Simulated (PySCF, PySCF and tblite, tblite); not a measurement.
# isopropenyl acetate (C5H8O2): a path driven as rotation about a bond, and NMR exchange

Aim: the barrier and rate of rotation about a bond in isopropenyl acetate (C5H8O2) (`C=C(C)OC(C)=O`), and what it does to NMR lines.

Programs: PySCF 2.14.0 with density-fitted response routines of our own, and tblite 0.8.0. All values are computed, except where a source is named. Atoms count from 0 throughout.

## 1. The starting structure

15 atoms, charge 0, multiplicity 1; geometry from: force field or distance geometry start.

Bonds of the start (Å): C0–C1 1.34, C0–H7 1.08, C0–H8 1.09, C1–C2 1.49, C1–O3 1.41, C2–H10 1.10, C2–H11 1.11, C2–H9 1.09, C4–C5 1.50, C4–O6 1.21, C5–H12 1.09, C5–H13 1.09, C5–H14 1.10, O3–C4 1.38.

## 2. GFN2-xTB relaxation, start minimum

The job: settings as JSON, then the geometry in Å.

```
{"job": {"xc": "GFN2-xTB", "basis": "xTB", "kind": "relax"}, "charge": 0, "multiplicity": 1}
C     -1.672900    -1.454400    -0.398700
C     -1.053200    -0.296500    -0.148400
C     -1.640100     0.818300     0.655200
O      0.210500    -0.051900    -0.731000
C      1.254800     0.046300     0.168900
C      2.510400     0.328800    -0.605400
O      1.210200    -0.064300     1.375500
H     -1.212700    -2.212700    -1.007200
H     -2.664000    -1.660500     0.002600
H     -1.151800     0.939000     1.620600
H     -1.565700     1.760400     0.096000
H     -2.716800     0.648500     0.850900
H      2.406600     1.267300    -1.146700
H      2.734000    -0.499900    -1.285000
H      3.346200     0.439700     0.099700
```

Run with:

```
$ OMP_NUM_THREADS=1 python ens_run.py task.json out
```

This one command runs the whole study; its stages follow in the order run.

The log of the run:

```text
step      E/eV     max force
  0    -623.07143    1.889
  1    -623.14668    1.049
  2    -623.17191    0.706
  3    -623.18080    0.246
  4    -623.18443    0.217
  5    -623.18741    0.159
  6    -623.18930    0.092
  7    -623.19017    0.080
  8    -623.19097    0.074
  9    -623.19174    0.065
 10    -623.19239    0.070
 11    -623.19300    0.070
 12    -623.19363    0.061
 13    -623.19424    0.063
 14    -623.19472    0.058
 15    -623.19500    0.037
 16    -623.19514    0.029
 17    -623.19522    0.023
 18    -623.19532    0.026
 19    -623.19546    0.030
 20    -623.19560    0.031
 21    -623.19572    0.027
 22    -623.19581    0.030
 23    -623.19590    0.028
 24    -623.19603    0.034
 25    -623.19619    0.035
 26    -623.19636    0.039
 27    -623.19653    0.043
 28    -623.19672    0.035
 29    -623.19694    0.041
 30    -623.19714    0.032
 31    -623.19730    0.037
 32    -623.19745    0.040
 33    -623.19762    0.038
 34    -623.19781    0.042
 35    -623.19798    0.038
 36    -623.19814    0.041
 37    -623.19831    0.044
 38    -623.19854    0.039
 39    -623.19880    0.044
 40    -623.19907    0.037
 41    -623.19931    0.046
 42    -623.19952    0.039
 43    -623.19968    0.029
 44    -623.19978    0.019
 45    -623.19983    0.035
 46    -623.19987    0.027
 47    -623.19991    0.016
 48    -623.19994    0.014
 49    -623.19996    0.014
 50    -623.20000    0.017
 51    -623.20002    0.014
 52    -623.20005    0.011
 53    -623.20006    0.011
 54    -623.20008    0.014
 55    -623.20011    0.020
 56    -623.20014    0.019
 57    -623.20017    0.014
 58    -623.20020    0.016
 59    -623.20024    0.020
 60    -623.20029    0.023
 61    -623.20034    0.022
 62    -623.20039    0.023
 63    -623.20043    0.020
 64    -623.20047    0.017
 65    -623.20052    0.016
 66    -623.20056    0.016
 67    -623.20059    0.016
 68    -623.20061    0.012
 69    -623.20063    0.015
 70    -623.20065    0.020
 71    -623.20068    0.015
 72    -623.20071    0.023
 73    -623.20076    0.021
 74    -623.20080    0.023
 75    -623.20084    0.019
 76    -623.20087    0.014
 77    -623.20088    0.012
 78    -623.20090    0.014
 79    -623.20091    0.018
 80    -623.20093    0.015
 81    -623.20094    0.010
 82    -623.20095    0.007
 83    -623.20096    0.007
 84    -623.20096    0.007
 85    -623.20097    0.008
 86    -623.20098    0.007
 87    -623.20098    0.007
 88    -623.20098    0.005
 89    -623.20099    0.003
 90    -623.20099    0.003
 91    -623.20099    0.004
 92    -623.20099    0.005
 93    -623.20100    0.008
 94    -623.20100    0.011
 95    -623.20101    0.012
 96    -623.20103    0.011
 97    -623.20104    0.011
 98    -623.20105    0.011
 99    -623.20106    0.009
100    -623.20108    0.009
101    -623.20109    0.008
102    -623.20109    0.006
103    -623.20110    0.003
104    -623.20110    0.003
105    -623.20110    0.003
```

Gain 0.130 eV; displacement 0.13 Å root mean square.

## 3. Relaxed scan, rotation

The job: settings as JSON, then the geometry in Å.

```
{"job": {"xc": "GFN2-xTB", "basis": "xTB", "coordinate": [["t", [0, 1, 3, 4], 0.5], ["t", [2, 1, 3, 4], 0.5]], "kind": "drive"}, "charge": 0, "multiplicity": 1}
C     -1.709291    -1.455413    -0.452655
C     -1.060800    -0.351368    -0.120520
C     -1.620658     0.776653     0.681730
O      0.237890    -0.184273    -0.611612
C      1.252468     0.146168     0.201581
C      2.515017     0.326098    -0.600737
O      1.167050     0.272521     1.392488
H     -1.239002    -2.227299    -1.034792
H     -2.728058    -1.610423    -0.152023
H     -1.088324     0.860529     1.628369
H     -1.495327     1.715175     0.142174
H     -2.675167     0.609022     0.875494
H      2.434454     1.239226    -1.186920
H      2.640118    -0.507917    -1.285609
H      3.365214     0.399290     0.069996
```

The log of the run:

```text
point  coordinate     E/eV
  0    -23.600     -623.19418
  1     -8.600     -623.18171
  2      6.500     -623.18060
  3     21.600     -623.18723
  4     36.600     -623.20319
  5     51.500     -623.21002
  6     66.500     -623.20996
  7     81.500     -623.20869
  8     96.500     -623.20979
  9    111.500     -623.21144
 10    126.500     -623.21222
 11    141.400     -623.20263
```

The highest point is number 2, 0.3 kcal/mol above the first.

## 4. Nudged elastic band, leg 1

The job, as its differences from that of step 3:

```diff
@@ -1,2 +1,2 @@
-{"job": {"xc": "GFN2-xTB", "basis": "xTB", "coordinate": [["t", [0, 1, 3, 4], 0.5], ["t", [2, 1, 3, 4], 0.5]], "kind": "drive"}, "charge": 0, "multiplicity": 1}
+{"job": {"xc": "GFN2-xTB", "basis": "xTB", "kind": "neb"}, "charge": 0, "multiplicity": 1}
 C     -1.709291    -1.455413    -0.452655
```

The log of the run:

```text
image   E - E0 / eV
  0       0.0000
  1       0.0224
  2       0.0046
  3      -0.0083
  4      -0.0069
  5      -0.0087
  6      -0.0124
```

The highest point is number 1, 0.5 kcal/mol above the first.

## 5. Saddle search, leg 1

The job: settings as JSON, then the geometry in Å.

```
{"job": {"xc": "GFN2-xTB", "basis": "xTB", "kind": "saddle"}, "charge": 0, "multiplicity": 1}
C     -1.534212    -1.400848    -0.312124
C     -1.075744    -0.183962    -0.084563
C     -1.770814     0.897083     0.674520
O      0.180027     0.188092    -0.592002
C      1.261385    -0.050713     0.166395
C      2.519145     0.289385    -0.589017
O      1.216249    -0.488255     1.282423
H     -0.954377    -2.130078    -0.850057
H     -2.503730    -1.701000     0.037841
H     -1.262205     1.048600     1.626829
H     -1.730080     1.830288     0.115088
H     -2.805800     0.630377     0.863011
H      2.384821     1.208751    -1.151060
H      2.726192    -0.515468    -1.292088
H      3.349144     0.377749     0.104803
```

The log of the run:

```text
step      E/eV     max force
  0    -623.17865   0.0525
  1    -623.18117   0.1196
  2    -623.17971   0.0451
  3    -623.18122   0.0419
  4    -623.18147   0.1812
  5    -623.18149   0.0687
  6    -623.18182   0.0153
  7    -623.18184   0.0122
  8    -623.18185   0.0100
  9    -623.18187   0.0079
 10    -623.18187   0.0065
 11    -623.18188   0.0028
lowest wavenumbers (cm-1): -47.7 40.0 98.9 140.4 154.4 317.3
```

Point group C1; 1 imaginary mode, 48i cm⁻¹, carried by O6, C2, C0, O3. It was not shown to link both ends.

## 6. Saddle search, leg 1

The job: settings as JSON, then the geometry in Å.

```
{"job": {"xc": "GFN2-xTB", "basis": "xTB", "kind": "saddle"}, "charge": 0, "multiplicity": 1}
C     -1.533902    -1.398495    -0.291280
C     -1.071262    -0.182461    -0.065833
C     -1.782333     0.913035     0.657622
O      0.186585     0.195754    -0.559263
C      1.278428    -0.110074     0.158476
C      2.522627     0.309660    -0.580414
O      1.252373    -0.654366     1.227456
H     -0.952932    -2.138603    -0.811451
H     -2.510600    -1.688553     0.045995
H     -1.271909     1.124917     1.597355
H     -1.770694     1.821495     0.056255
H     -2.806741     0.624859     0.869704
H      2.343800     1.231931    -1.125616
H      2.770558    -0.470754    -1.298112
H      3.346003     0.421655     0.119104
```

The log of the run:

```text
step      E/eV     max force
  0    -623.18060   0.0326
  1    -623.18171   0.0648
  2    -623.18159   0.0261
  3    -623.18180   0.0447
  4    -623.18187   0.0094
  5    -623.18188   0.0032
lowest wavenumbers (cm-1): -47.6 20.9 98.7 139.8 154.4 317.2
```

Point group C1; 1 imaginary mode, 48i cm⁻¹, carried by O6, C2, C0, O3. It was not shown to link both ends.

## 7. Shieldings, start: PBE0/pcSseg-1 in chloroform

The job: settings as JSON, then the geometry in Å.

```
{"job": {"kind": "nmr", "xc": "PBE0", "basis": "pcSseg-1", "solvent": "chloroform", "pop": false}, "charge": 0, "multiplicity": 1}
C     -1.709291    -1.455413    -0.452655
C     -1.060800    -0.351368    -0.120520
C     -1.620658     0.776653     0.681730
O      0.237890    -0.184273    -0.611612
C      1.252468     0.146168     0.201581
C      2.515017     0.326098    -0.600737
O      1.167050     0.272521     1.392488
H     -1.239002    -2.227299    -1.034792
H     -2.728058    -1.610423    -0.152023
H     -1.088324     0.860529     1.628369
H     -1.495327     1.715175     0.142174
H     -2.675167     0.609022     0.875494
H      2.434454     1.239226    -1.186920
H      2.640118    -0.507917    -1.285609
H      3.365214     0.399290     0.069996
```

The log of the run:

```text
coarse grid: 12568 points
cycle   1  E = -345.1421062122  dE =  1.055e+00  |g| = 9.018e-01  |ddm| = 3.381e+00
cycle   2  E = -344.8785118732  dE =  2.636e-01  |g| = 1.503e+00  |ddm| = 1.454e+00
cycle   3  E = -345.2856763579  dE = -4.072e-01  |g| = 2.451e-01  |ddm| = 1.030e+00
cycle   4  E = -345.2967023726  dE = -1.103e-02  |g| = 6.722e-02  |ddm| = 1.893e-01
cycle   5  E = -345.2973451627  dE = -6.428e-04  |g| = 2.330e-02  |ddm| = 4.380e-02
cycle   6  E = -345.2974575467  dE = -1.124e-04  |g| = 3.893e-03  |ddm| = 1.596e-02
cycle   7  E = -345.2974603401  dE = -2.793e-06  |g| = 1.475e-03  |ddm| = 3.471e-03
final grid: 121432 points
cycle   8  E = -345.3607536963  dE = -2.237e-05  |g| = 1.364e-02  |ddm| = 2.552e-02
cycle   9  E = -345.3607130532  dE =  4.064e-05  |g| = 2.040e-02  |ddm| = 1.958e-02
cycle  10  E = -345.3607880448  dE = -7.499e-05  |g| = 1.863e-03  |ddm| = 1.199e-02
cycle  11  E = -345.3607887020  dE = -6.572e-07  |g| = 3.934e-04  |ddm| = 1.253e-03
cycle  12  E = -345.3607887259  dE = -2.390e-08  |g| = 1.503e-04  |ddm| = 3.281e-04
cycle  13  E = -345.3607887301  dE = -4.183e-09  |g| = 3.316e-05  |ddm| = 1.168e-04
cycle  14  E = -345.3607887303  dE = -2.262e-10  |g| = 1.187e-05  |ddm| = 3.024e-05
converged SCF energy = -345.3607887303

GIAO shielding tensors (ppm)
atom      isotropic    diamagn.    paramagn.     s11        s22        s33       span
  0 C       80.458     254.548    -174.090    -20.659    108.636    153.396    174.055
  1 C       21.365     256.572    -235.206    -94.095     64.459     93.732    187.827
  2 C      165.432     248.995     -83.563    149.657    159.092    187.546     37.889
  3 O       68.642     406.776    -338.135    -63.931    100.508    169.348    233.279
  4 C       10.276     251.051    -240.775    -93.743     55.016     69.557    163.301
  5 C      162.354     249.472     -87.118    139.243    153.467    194.352     55.109
  6 O     -103.262     405.221    -508.482   -384.634   -199.677    274.526    659.160
  7 H       26.683      31.901      -5.218     23.588     25.065     31.396      7.807
  8 H       26.687      30.587      -3.900     24.420     25.282     30.360      5.940
  9 H       28.341      30.648      -2.308     23.048     28.880     33.094     10.046
 10 H       29.974      30.110      -0.136     26.231     28.256     35.435      9.204
 11 H       29.713      29.421       0.291     25.657     28.395     35.086      9.429
 12 H       29.155      28.623       0.532     25.937     27.823     33.705      7.768
 13 H       29.343      29.064       0.280     25.329     28.693     34.008      8.679
 14 H       29.802      27.619       2.182     25.851     28.183     35.371      9.520
```

Wall time 30 s (1 thread of Arm Neoverse N1, shared host); peak memory 0.84 GiB.

This run: HOMO -7.32 eV, LUMO -0.17 eV; dipole 1.99 D.

(Part 1 of 2 ends here.)
